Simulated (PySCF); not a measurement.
# CH₁₀BNSi₂: runs on many settings

Which settings matter for CH₁₀BNSi₂ (`CBN([SiH3])[SiH3]`), and how do bad ones show?

Programs: PySCF 2.14.0, with density-fitted response routines of our own. Each step states its level of theory. These are calculated values for one molecule in the gas phase, unless marked as measured. Atoms are numbered from 0 throughout.

## (1) Starting geometry

15 atoms, charge 0, multiplicity 1; geometry from: GFN2-xTB.

Bonds of the start (Å): C0–B1 1.58, B1–N2 1.41, N2–Si3 1.76, N2–Si4 1.76, C0–H5 1.09, C0–H6 1.09, C0–H7 1.09, B1–H8 1.18, Si3–H9 1.46, Si3–H10 1.46, Si3–H11 1.47, Si4–H12 1.46, Si4–H13 1.46, Si4–H14 1.46.

## (2) Shielding tensors: PBE0/pcSseg-1

The job: settings as JSON, then the geometry in Å.

```
{"job": {"kind": "nmr", "xc": "PBE0", "basis": "pcSseg-1"}, "charge": 0, "multiplicity": 1}
C      2.157210     0.404906    -0.106111
B      0.956244    -0.591865     0.144249
N     -0.404485    -0.216168     0.051892
Si    -0.879016     1.422103    -0.372487
Si    -1.606837    -1.462694     0.362963
H      2.552522     0.739982     0.853467
H      1.891174     1.295095    -0.670983
H      2.983618    -0.084427    -0.619641
H      1.198204    -1.703670     0.449382
H     -0.295804     2.350813     0.598689
H     -2.338460     1.491299    -0.308469
H     -0.428351     1.713735    -1.736908
H     -1.495627    -2.490480    -0.675063
H     -2.927167    -0.837116     0.313175
H     -1.367638    -2.023524     1.693933
```

Method: GIAO PBE0/pcSseg-1 NMR shielding, non-relativistic, gas phase.

Command:

```sh
$ OMP_NUM_THREADS=1 python probes_run.py task.json out
```

This one command runs all jobs of the session in turn.

Log:

```text
coarse grid: 12688 points
cycle   1  E = -702.2556901969  dE =  1.322e-01  |g| = 4.751e-01  |ddm| = 3.305e+00
cycle   2  E = -702.2155715898  dE =  4.012e-02  |g| = 6.331e-01  |ddm| = 8.826e-01
cycle   3  E = -702.3071230527  dE = -9.155e-02  |g| = 8.966e-02  |ddm| = 5.528e-01
cycle   4  E = -702.3087785445  dE = -1.655e-03  |g| = 2.738e-02  |ddm| = 8.372e-02
cycle   5  E = -702.3089640152  dE = -1.855e-04  |g| = 4.051e-03  |ddm| = 2.432e-02
cycle   6  E = -702.3089675028  dE = -3.488e-06  |g| = 5.464e-04  |ddm| = 4.988e-03
final grid: 110984 points
cycle   7  E = -702.3327544069  dE = -2.167e-05  |g| = 6.534e-03  |ddm| = 1.957e-02
cycle   8  E = -702.3327470687  dE =  7.338e-06  |g| = 8.709e-03  |ddm| = 1.226e-02
cycle   9  E = -702.3327644384  dE = -1.737e-05  |g| = 1.124e-03  |ddm| = 6.979e-03
cycle  10  E = -702.3327647096  dE = -2.712e-07  |g| = 1.860e-04  |ddm| = 8.498e-04
cycle  11  E = -702.3327647174  dE = -7.748e-09  |g| = 2.824e-05  |ddm| = 1.663e-04
cycle  12  E = -702.3327647175  dE = -1.585e-10  |g| = 5.741e-06  |ddm| = 3.990e-05
converged SCF energy = -702.3327647175

GIAO shielding tensors (ppm)
atom      isotropic    diamagn.    paramagn.     s11        s22        s33       span
  0 C      177.474     254.793     -77.319    162.483    180.771    189.168     26.684
  1 B       47.491     194.453    -146.962      1.301     29.632    111.539    110.238
  2 N      176.474     330.042    -153.567     60.319    195.818    273.285    212.966
  3 Si     399.534     880.663    -481.130    357.495    381.477    459.630    102.135
  4 Si     388.933     879.483    -490.550    337.090    371.151    458.558    121.467
  5 H       31.143      30.685       0.458     27.358     28.931     37.138      9.780
  6 H       31.109      32.980      -1.871     26.505     31.330     35.491      8.986
  7 H       30.744      30.079       0.665     27.154     28.136     36.942      9.788
  8 H       25.870      31.692      -5.822     24.331     24.583     28.696      4.364
  9 H       26.876      30.487      -3.611     23.485     25.425     31.717      8.232
 10 H       26.945      30.273      -3.329     23.475     26.537     30.821      7.345
 11 H       26.750      30.296      -3.546     23.498     25.056     31.696      8.198
 12 H       26.796      29.046      -2.249     23.260     25.078     32.051      8.791
 13 H       26.850      29.560      -2.710     23.318     26.521     30.712      7.394
 14 H       26.788      29.121      -2.333     23.312     25.186     31.866      8.555
```

Run time: 32 s. Hardware: 1 thread of Intel Xeon Platinum 8175M at 2.50GHz, shared host; peak memory 0.71 GiB.

The references, computed at this level on geometries of the same kind, shield at (ppm): ¹H TMS 31.72, ¹³C TMS 186.9, ²⁹Si TMS 349.2, ¹⁵N NH3 267.7, ¹¹B BF3·OEt2 100.1. Their shielding less the atom's gives the shift. The references are single molecules in the gas phase, so shifts against H2O, NH3, PH3, H3PO4 or CFCl3 are not on the usual liquid scales and can be off by tens of ppm. Atoms listed in one row are averaged.

| atoms | environment | σ (ppm) | δ (ppm) | δ scaled to CDCl3 |
| --- | --- | --- | --- | --- |
| C0 | methyl carbon bonded to B | 177.5 | 9.5 | 7.3 |
| H8 | hydrogen on a boron bonded to C, N | 25.87 | 5.85 | – |
| H9, H10, H11, H12, H13, H14 | hydrogen on a silicon bonded to N | 26.83 | 4.88 | – |
| H5, H6, H7 | hydrogen on a methyl carbon bonded to B | 31.00 | 0.72 | 0.78 |
| B1 | boron bonded to C, N, H | 47.5 | 52.6 | – |
| N2 | nitrogen bonded to B, 2 Si | 176.5 | 91.3 | – |
| Si3, Si4 | silicon bonded to N, 3 H | 394.2 | -45.1 | – |

The scaled column applies a straight-line fit of computed shieldings to shifts measured in CDCl3 (root-mean-square error 0.16 ppm for H, 1.9 ppm for C).

Charges from the same density, by scheme (e):

| atoms | Mulliken | IAO | Hirshfeld | ESP fit |
| --- | --- | --- | --- | --- |
| C0 | -0.56 | -0.58 | -0.20 | -0.63 |
| B1 | 0.39 | 0.15 | 0.16 | 0.49 |
| N2 | -0.92 | -0.76 | -0.29 | -0.45 |
| Si3, Si4 | 0.60 | 0.75 | 0.36 | 0.46 |

Mayer bond orders: C0–B1 1.02, B1–N2 1.21, N2–Si3 0.86, N2–Si4 0.85.

## (3) Excited states and response: PBE0/def2-SVPD

Same as in step 2 but for these lines:

```diff
@@ -1,2 +1,2 @@
-{"job": {"kind": "nmr", "xc": "PBE0", "basis": "pcSseg-1"}, "charge": 0, "multiplicity": 1}
+{"job": {"kind": "uv", "xc": "PBE0", "basis": "def2-SVPD", "nstates": 6, "ntriplets": 2}, "charge": 0, "multiplicity": 1}
 C      2.157210     0.404906    -0.106111
```

With the program's defaults for keys left out, this is: TDDFT PBE0/def2-SVPD, vertical, gas phase, core orbitals frozen in the response.

Log:

```text
coarse grid: 12688 points
cycle   1  E = -701.9700591101  dE =  1.063e-01  |g| = 4.591e-01  |ddm| = 5.314e+00
cycle   2  E = -701.9281728394  dE =  4.189e-02  |g| = 6.197e-01  |ddm| = 1.427e+00
cycle   3  E = -702.0196282093  dE = -9.146e-02  |g| = 8.860e-02  |ddm| = 8.005e-01
cycle   4  E = -702.0213146523  dE = -1.686e-03  |g| = 3.009e-02  |ddm| = 1.636e-01
cycle   5  E = -702.0215476347  dE = -2.330e-04  |g| = 3.680e-03  |ddm| = 4.379e-02
cycle   6  E = -702.0215517126  dE = -4.078e-06  |g| = 7.707e-04  |ddm| = 1.038e-02
final grid: 110984 points
cycle   7  E = -702.1058944640  dE = -2.231e-05  |g| = 6.398e-03  |ddm| = 7.549e-02
cycle   8  E = -702.1058862104  dE =  8.254e-06  |g| = 8.766e-03  |ddm| = 1.853e-02
cycle   9  E = -702.1059046222  dE = -1.841e-05  |g| = 1.097e-03  |ddm| = 1.078e-02
cycle  10  E = -702.1059049072  dE = -2.850e-07  |g| = 1.156e-04  |ddm| = 1.314e-03
cycle  11  E = -702.1059049108  dE = -3.566e-09  |g| = 2.325e-05  |ddm| = 2.298e-04
cycle  12  E = -702.1059049110  dE = -1.850e-10  |g| = 4.302e-06  |ddm| = 6.269e-05
converged SCF energy = -702.1059049110

Static polarisability (au): isotropic 85.837, principal 71.390 89.366 96.755

Singlet excitations
state   eV       nm        f      main configurations
  1   6.5010    190.7   0.00199   H-1->L 0.94
  2   6.6115    187.5   0.07306   H->L 0.95
  3   6.7999    182.3   0.00035   H->L+1 0.97
  4   7.5229    164.8   0.04845   H->L+2 0.94
  5   7.5341    164.6   0.02149   H-1->L+1 0.98
  6   7.8413    158.1   0.00203   H-2->L 0.61, H->L+3 0.30

Triplet excitations (Tamm-Dancoff, eV): 5.7066 5.9798
```

Wall time 35 s (1 thread of Intel Xeon Platinum 8175M at 2.50GHz, shared host); peak memory 0.77 GiB.

The orbitals next to the gap, with their largest atomic shares:

| orbital | eV | atoms |
| --- | --- | --- |
| HOMO−3 | -9.83 | N2 18 %, B1 14 %, Si3 13 % |
| HOMO−2 | -9.37 | Si4 22 %, Si3 20 %, H13 16 % |
| HOMO−1 | -8.55 | B1 27 %, C0 23 %, H8 17 % |
| HOMO | -8.10 | N2 43 %, Si4 11 %, Si3 10 % |
| LUMO | -0.35 | B1 32 %, N2 16 %, Si4 11 % |
| LUMO+1 | 0.06 | Si4 22 %, Si3 21 %, B1 12 % |
| LUMO+2 | 0.52 | Si3 29 %, Si4 19 %, H9 8 % |

With each of the 6 states as a Gaussian band of 0.4 eV half-width at 1/e, the curve within the window shown has maxima at 187 nm (ε 3,100), 164 nm (ε 2,900) L/(mol cm). Beyond the last state computed it falls off for lack of states. The curve at chosen wavelengths:

nm, ε (L/mol/cm) and a bar:
```
      152        313 ##
      154        624 #####
      157       1363 ############
      159       1954 ###################
      161       2483 ########################
      163       2818 ############################
      166       2813 ############################
      168       2523 #########################
      170       2139 #####################
      173       1679 ################
      175       1587 ###############
      177       1699 ################
      179       1977 ###################
      182       2527 #########################
      184       2844 ############################
      186       3029 ##############################
      188       3044 ##############################
      191       2753 ###########################
      193       2404 #######################
      195       1995 ###################
      198       1380 #############
      200       1021 #########
      202        725 ######
      204        496 ###
      207        262 #
      209        164
```

Ground-state properties from the same run:

| property | computed |
| --- | --- |
| dipole moment (D) | 0.52 |
| polarisability (Å³) | 12.72 |
| HOMO–LUMO gap (eV) | 7.75 |
| −ε(HOMO) (eV) | 8.10 |

(Part 1 of 2 ends here.)
